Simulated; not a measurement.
# Ti4C3: a closer look at a trial structure, part 2 of 2

Aim: for this structure of Ti4C3, see whether it has a gap, which orbitals make up the states near it and how charge is shared, tighten the relaxation, test it by its phonons and get its elastic tensor.

DFT PBE, scalar-relativistic, plane waves, PAW. The steps go on from the part before.

### Step 5. Changed: mp_grid.grid [5, 5, 5], mp_grid.shift [0.5, 0.5, 0.5]

input.yaml reads:

```yaml
crystal:
  lattice:
    - [4.31173026, 0.0, 0.0]
    - [0.0, 4.31173026, 0.0]
    - [0.0, 0.0, 4.31173026]
  atoms:
    - { symbol: Ti, position: [0.5, 0.0, 0.0] }
    - { symbol: Ti, position: [0.0, 0.5, 0.0] }
    - { symbol: Ti, position: [0.0, 0.0, 0.5] }
    - { symbol: Ti, position: [0.5, 0.5, 0.5] }
    - { symbol: C, position: [0.0, 0.5, 0.5] }
    - { symbol: C, position: [0.5, 0.0, 0.5] }
    - { symbol: C, position: [0.5, 0.5, 0.0] }
basis:
  ecutwfc: 420
kpoints:
  mp_grid: { grid: [5, 5, 5], shift: [0.5, 0.5, 0.5] }
hamiltonian:
  xc: pbe
scf:
  occupations: { method: fermi_dirac, width: 0.15 }
output:
  forces: true
  eigenvalues: true
  stress: true
```

The run is started by

```console
dft run input.yaml --threads 1 --pin off --max-ram 2048MiB --backend cpu --events-out ev --progress --plain --runs-dir out
```

The program printed (excerpt; [...] marks lines left out):

```text
Warning: RAYON_NUM_THREADS=1 ignored (pool sized by the plan → 1); use --threads N
band count auto-derived: 38 (N_el = 60.0; filled up to band 30; 37 by the electrons, moments and atoms)
[...]
Pseudopotentials: kind: paw
Pseudopotential: Ti, paw, valence charge 12, recommended cutoff 420 eV (normal), Ti.paw
Pseudopotential: C, paw, valence charge 4, recommended cutoff 420 eV (normal), C.paw
Functional definition: PBE
[...]
Crystal: 7 atoms, lattice volume = 80.159 Å³
Basis set: ecut = 420 eV, 1551 PW (Γ), exchange–correlation on 60×60×60 points (8 copies of the dense FFT grid, shifted against one another)
Bands: 38, of which v1, the nominal top of the filled ones, is band 30 counted from 1 (29 counted from 0)
Symmetry: 48 space group operations
Space group: Pm-3m (ITA 221), of the structure as read, at distance tolerance 4.3e-5 Å
k-points: 10 of 125
[...]
SCF iter   7: F=-10756.485232 eV  HF=-10756.485232 eV  |F-HF|=5.93e-10  |Δ(HF+E_count)|=   9.63e-8  Δρ=4.25e-6  dr2=8.72e-9  ethr=1.67e-10  ⟨swp⟩=5.0  Hψ=1288  notcnv=0
[...]
SCF converged after 7 iterations
Free energy (F): -10756.485232 eV
[...]
E sigma→0 (E₀):  -10756.380377 eV
Entropy (-TS):   -0.209711 eV (-29.959 meV/atom)
Fermi energy:    14.118902 eV
[...]
--- Forces (eV/Å), atoms counted from 1 ---
  atom   1  Ti     0.00000000    -0.00000000     0.00000000
  atom   2  Ti     0.00000000     0.00000000     0.00000000
  atom   3  Ti     0.00000000    -0.00000000    -0.00000000
  atom   4  Ti     0.00000000     0.00000000     0.00000000
  atom   5  C      0.00000000    -0.00000000     0.00000000
  atom   6  C     -0.00000000    -0.00000000    -0.00000000
  atom   7  C     -0.00000000    -0.00000000     0.00000000
[...]
--- Stress (GPa, compression-positive) ---
        0.113966      -0.000000       0.000000
       -0.000000       0.113966       0.000000
        0.000000       0.000000       0.113966
  P = ⅓ Tr σ = 0.1140 GPa (1.140 kbar)
--- Band table (eV; the first three rows and the last of 10) ---
[...]
```

Run time: 4.3 s. Hardware: 1 thread of Intel Xeon Platinum 8259CL at 2.50GHz (Skylake/Cascade Lake), shared host; peak memory 0.39 GiB.

```tsv
run	ending	energy change	pressure (GPa)	gap (eV)	force (eV/Å)	cycles	time
step 4	converged	0	0.0	0.00	0.00	23	65 s
variant	converged	+4.2 meV/atom	0.1	0.00	0.00	7	4.3 s
```

Changing the k-point mesh moves the energy by +4.2 meV/atom. The energy is not variational in the mesh, so the sign tells nothing. These settings are too coarse to quote as the system's properties.

### Step 6. Phonons at the zone centre

input.yaml reads:

```yaml
crystal:
  lattice:
    - [4.31173026, 0.0, 0.0]
    - [0.0, 4.31173026, 0.0]
    - [0.0, 0.0, 4.31173026]
  atoms:
    - { symbol: Ti, position: [0.5, 0.0, 0.0] }
    - { symbol: Ti, position: [0.0, 0.5, 0.0] }
    - { symbol: Ti, position: [0.0, 0.0, 0.5] }
    - { symbol: Ti, position: [0.5, 0.5, 0.5] }
    - { symbol: C, position: [0.0, 0.5, 0.5] }
    - { symbol: C, position: [0.5, 0.0, 0.5] }
    - { symbol: C, position: [0.5, 0.5, 0.0] }
basis:
  ecutwfc: 420
kpoints:
  mp_grid: { grid: [10, 10, 10] }
hamiltonian:
  xc: pbe
scf:
  occupations: { method: fermi_dirac, width: 0.15 }
output:
  eigenvalues: true
phonons:
  method: dfpt
  eigenvectors: true
```

The run is started by

```console
dft run input.yaml --threads 1 --pin off --max-ram 2048MiB --backend cpu --events-out ev --progress --plain --runs-dir out
```

The program printed:

```text
Warning: RAYON_NUM_THREADS=1 ignored (pool sized by the plan → 1); use --threads N
band count auto-derived: 38 (N_el = 60.0; filled up to band 30; 37 by the electrons, moments and atoms)
zone centre: on kpoints.mp_grid the ground state, and the responses unless they are solved on pairs of k-points, stand on 216 of the mesh's 1000 k-points, reduced under 8 symmetry operations, with k and −k counted as one. Each operation leaves every solved displacement unchanged or reverses it
[... 9 set-up lines as earlier in the session ...]
Crystal: 7 atoms, lattice volume = 80.159 Å³
Basis set: ecut = 420 eV, 1551 PW (Γ), exchange–correlation on 60×60×60 points (8 copies of the dense FFT grid, shifted against one another)
Bands: 38, of which v1, the nominal top of the filled ones, is band 30 counted from 1 (29 counted from 0)
[... 1 set-up line as earlier in the session ...]
k-points: 216 of 1000 (irreducible under 8 space group operations)
[... 8 set-up lines as earlier in the session ...]
SCF iter   1: F=—  HF=-10756.523320 eV  |F-HF|=—  |Δ(HF+E_count)|=         —  Δρ=7.65e-3  dr2=4.41e-2  ethr=1.77e-3  ⟨swp⟩=4.2  Hψ=30906  notcnv=0
preconditioner: auto → Kerker (q_TF=auto, 2.600 Å⁻¹)  [metal: Δε(μ)=0.005 eV  Ē_g=6.045 eV  σ=0.150 eV  W_gap=0.01  n_scr=26 (ndim 8)  ℏωp=21.9 eV  f_vac=0.000  D(μ)=2.53/eV (n_scr^D=18)]
SCF iter   2: F=—  HF=-10756.518454 eV  |F-HF|=—  |Δ(HF+E_count)|=   4.87e-3  Δρ=4.68e-3  dr2=1.85e-2  ethr=7.35e-5  ⟨swp⟩=1.4  Hψ=10045  notcnv=0
SCF iter   3: F=—  HF=-10756.514647 eV  |F-HF|=—  |Δ(HF+E_count)|=   3.81e-3  Δρ=8.67e-4  dr2=9.98e-4  ethr=3.09e-5  ⟨swp⟩=2.0  Hψ=9931  notcnv=0
SCF iter   4: F=—  HF=-10756.514369 eV  |F-HF|=—  |Δ(HF+E_count)|=   2.78e-4  Δρ=3.54e-4  dr2=1.67e-4  ethr=1.66e-6  ⟨swp⟩=2.2  Hψ=11357  notcnv=0
SCF iter   5: F=—  HF=-10756.514320 eV  |F-HF|=—  |Δ(HF+E_count)|=   4.89e-5  Δρ=8.07e-5  dr2=2.80e-6  ethr=2.78e-7  ⟨swp⟩=2.0  Hψ=10696  notcnv=0
SCF iter   6: F=—  HF=-10756.514321 eV  |F-HF|=—  |Δ(HF+E_count)|=   5.00e-7  Δρ=1.76e-5  dr2=1.54e-7  ethr=4.67e-9  ⟨swp⟩=2.0  Hψ=11574  notcnv=0
SCF iter   7: F=—  HF=-10756.514321 eV  |F-HF|=—  |Δ(HF+E_count)|=   7.01e-8  Δρ=3.58e-6  dr2=8.00e-9  ethr=2.57e-10  ⟨swp⟩=2.8  Hψ=15482  notcnv=0
SCF iter   8: F=—  HF=-10756.514321 eV  |F-HF|=—  |Δ(HF+E_count)|=   1.00e-9  Δρ=1.17e-6  dr2=1.11e-9  ethr=1.33e-11  ⟨swp⟩=2.9  Hψ=15899  notcnv=0
SCF iter   9: F=—  HF=-10756.514321 eV  |F-HF|=—  |Δ(HF+E_count)|=  9.82e-11  Δρ=2.41e-7  dr2=4.57e-11  ethr=1.85e-12  ⟨swp⟩=2.9  Hψ=16236  notcnv=0
SCF iter  10: F=-10756.514321 eV  HF=-10756.514321 eV  |F-HF|=1.82e-12  |Δ(HF+E_count)|=  1.82e-12  Δρ=5.99e-8  dr2=2.56e-12  ethr=1.00e-12  ⟨swp⟩=5.3  Hψ=31011  notcnv=0
SCF 1 converged in 10 iterations: F = -10756.514321 eV  dr2 = 2.56e-12
DFPT response loops at Γ: preconditioner auto → Kerker (q_TF=auto, 2.600 Å⁻¹) (partly filled bands, converged f_vac=0.000); β = 1.00, the filter's whole step (`scf.mixing.beta` (0.50) is not read by the response loops under this deck's `scf.mixing.preconditioner`; to damp them name `kerker` or `kerker_dos`, under which they read `scf.mixing.beta`, and type it under 1.00, their step now; both keys bind the ground state too); Broyden in place of MSR1
the run's response loops start from zero, take more passes and end by a threshold: the memory limit or budget leaves too little room for the subspace of the ground state's own states beside the solves, or none could be made (phonons.method)
```

It took 8.6 min on 1 thread of Intel Xeon Platinum 8259CL at 2.50GHz (Skylake/Cascade Lake), shared host.

Time ran out before the run ended; nothing from it is used below.

### Step 7. Strained cells: the elastic tensor

Changes to input.yaml since step 6:

```diff
@@ -22,5 +22,8 @@
 output:
+  forces: true
+  stress: true
   eigenvalues: true
-phonons:
-  method: dfpt
-  eigenvectors: true
+elastic:
+  mode: relaxed_ion
+  amplitude: 0.005
+  stencil: two_point
```

The run is started by

```console
dft run input.yaml --threads 1 --pin off --max-ram 2048MiB --backend cpu --events-out ev --progress --plain --runs-dir out
```

The program printed (excerpt; [...] marks lines left out):

```text
Warning: RAYON_NUM_THREADS=1 ignored (pool sized by the plan → 1); use --threads N
band count auto-derived: 42 (N_el = 60.0; filled up to band 30; 37 by the electrons, moments and atoms)
[...]
[... 4 set-up lines as earlier in the session ...]
[...]
Crystal: 7 atoms, lattice volume = 80.159 Å³
Basis set: ecut = 420 eV, 1551 PW (Γ), exchange–correlation on 60×60×60 points (8 copies of the dense FFT grid, shifted against one another)
Bands: 42, of which v1, the nominal top of the filled ones, is band 30 counted from 1 (29 counted from 0)
[... 2 set-up lines as earlier in the session ...]
k-points: 56 of 1000
[...]
  moduli (Voigt/Reuss/Hill, GPa): K = 216.37/216.37/216.37   G = 139.57/135.90/137.73   E = 340.87   ν = 0.237
  mechanically stable: yes (min eigenvalue of sym C = 120.47 GPa)
  strain η (Voigt 11):  stress-route row diagonal C_11 = 440.67 GPa, energy-path curvature d²(F+E_count+ΔE)/dδ²/Ω₀ = 440.62 GPa
         δ    σ_11 (GPa)             F (eV)   n_scf  n_hpsi   n_pw
    -5.000e-3      -2.2724      -10756.5114872      10  101944   1588   relax 0 steps, max|allowed force component| 3.47e-29 eV/Å
     5.000e-3       2.1342      -10756.5116184       8   83385   1596   relax 0 steps, max|allowed force component| 3.97e-29 eV/Å
  strain η (Voigt 23):  stress-route row diagonal C_44 = 120.47 GPa, energy-path curvature d²(F+E_count+ΔE)/dδ²/Ω₀ = 120.49 GPa
         δ    σ_23 (GPa)             F (eV)   n_scf  n_hpsi   n_pw
    -5.000e-3      -0.6023      -10756.5135509       9  140889   1596   relax 0 steps, max|allowed force component| 2.94e-28 eV/Å
     5.000e-3       0.6023      -10756.5135509       8  120522   1596   relax 0 steps, max|allowed force component| 2.12e-28 eV/Å
```

It took 3.5 min on 1 thread of Intel Xeon Platinum 8259CL at 2.50GHz (Skylake/Cascade Lake), shared host; peak memory 0.8 GiB.

Derived from the tensor and the density, 4.713 g/cm³, with v_l = √((B+4G/3)/ρ), v_t = √(G/ρ), v_m = [(2/v_t³+1/v_l³)/3]^(−1/3) and Θ = (ħ/k_B)·v_m·(6π²n/V)^(1/3):

| quantity | value |
| --- | --- |
| bulk modulus B | 216.4 GPa |
| shear modulus G | 137.7 GPa |
| B/G | 1.57 |
| universal anisotropy index | 0.14 |
| sound speeds v_l, v_t | 9213, 5406 m/s |
| Debye temperature Θ | 792 K |

Young's modulus by Cartesian direction:

```tsv
direction	E (GPa)
(1, 0, 0)	401
(0, 1, 0)	401
(0, 0, 1)	401
(1, 1, 0)	324
(1, 0, 1)	324
(0, 1, 1)	324
(1, 1, 1)	305
```

### Step 8. Outcome

What follows sums up all 2 parts.

| quantity | value |
| --- | --- |
| gap | none (metal) |
| states at the Fermi level | 0.96 per eV per cell |
| Bader charges | Ti +1.29 to +1.70, C -1.85 e |
| C11, C12, C44 (relaxed-ion) | 441, 104, 120 GPa |
| B, G, E (Hill) (relaxed-ion) | 216, 138, 341 GPa |
| Poisson ratio (relaxed-ion) | 0.24 |
| Debye temperature | 792 K |

In words: Bands cross the Fermi level: a metal at this level of theory. Of the projected weight within 0.25 eV of the Fermi level, the largest part is Ti 3d (76 %). Charge transfer between the atoms is strong (Bader charges up to 1.8 e). The tensor is positive definite (least eigenvalue 120 GPa), so the crystal resists every homogeneous strain. By Pugh's rule of thumb B/G = 1.57 (under 1.75) points to a brittle solid; Young's modulus ranges from about 305 to 401 GPa with direction. For a metal these values are sensitive to the k mesh.
